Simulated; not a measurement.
Task: energies of removing a hydrogen of CH₄AlBOS, SMILES BC(=O)[S][AlH2], with the DFT code, driven from Python. Give the script and its output. Settings (for the species named): B3LYP, cc-pVDZ basis, multiplicity 1, D3BJ dispersion.

```
atom    x (Å)    y (Å)    z (Å)
   B  -1.0791   0.5368   1.3125
   C   0.2758  -0.0638   1.0723
   O   0.5311  -1.1107   1.6090
   S   1.5610   0.7681   0.0278
  Al   0.8468  -0.3634  -1.8611
   H  -1.4069   1.6164   0.7706
   H  -1.8945   0.0482   1.9968
   H  -0.2746   0.2579  -2.7734
   H   1.5289  -1.7357  -2.1717
```

`bde_ch4albos.py`:
```python
# -*- coding: utf-8 -*-
import dft as az
from ase import Atoms


def total_energy(molecule, charge=0, unpaired=0):
    calc = (
        molecule.calculation()
        .basis(gaussian='cc-pVDZ')
        .functional('b3lyp', dispersion='d3bj')
    )
    if charge:
        calc = calc.charge(charge)
    if unpaired:
        calc = calc.spin('collinear', total=unpaired)
    report = calc.run(threads=1).report
    if report['published_state_doubts']:
        print('  doubts:', report['published_state_doubts'])
    return report['free_energy_ev']

def without(molecule, index):
    rest = az.Crystal.molecule()
    for i, site in enumerate(molecule.cartesian_sites):
        if i != index:
            rest = rest.atom(site.symbol, site.position_ang)
    return rest


def main():
    atoms = Atoms(['B', 'C', 'O', 'S', 'Al', 'H', 'H', 'H', 'H'], positions=[
        (-1.0791, 0.5368, 1.3125),
        (0.2758, -0.0638, 1.0723),
        (0.5311, -1.1107, 1.609),
        (1.561, 0.7681, 0.0278),
        (0.8468, -0.3634, -1.8611),
        (-1.4069, 1.6164, 0.7706),
        (-1.8945, 0.0482, 1.9968),
        (-0.2746, 0.2579, -2.7734),
        (1.5289, -1.7357, -2.1717),
    ])
    geometry = az.Crystal.molecule_from_ase(atoms)

    whole = total_energy(geometry, 0)
    hydrogen = total_energy(az.Crystal.molecule().atom('H', (0, 0, 0)), 0, 1)
    print(f'E(molecule) = {whole:.5f} eV, E(H) = {hydrogen:.5f} eV')
    for index in [6, 8]:
        radical = total_energy(without(geometry, index), 0, 1)
        print(f'H{index}: homolysis {96.485332 * (radical + hydrogen - whole):.1f} kJ/mol')


if __name__ == '__main__':
    main()
```

```console
$ python bde_ch4albos.py
E(molecule) = -21258.11484 eV, E(H) = -13.63992 eV
H6: homolysis 451.7 kJ/mol
H8: homolysis 340.9 kJ/mol
```

Total energies depend on the basis set; only differences at equal settings carry meaning. The geometry is a force-field or estimated start, not a minimum of this method, and the basis set is short of its limit. All parts are taken at fixed geometry, without zero-point energy. b3lyp holds the VWN-RPA fit, as in Gaussian; the form of ORCA and Turbomole is b3lyp5. Timing: 30 s on 1 thread of Arm Neoverse V1 (shared host), peak memory 0.33 GiB.
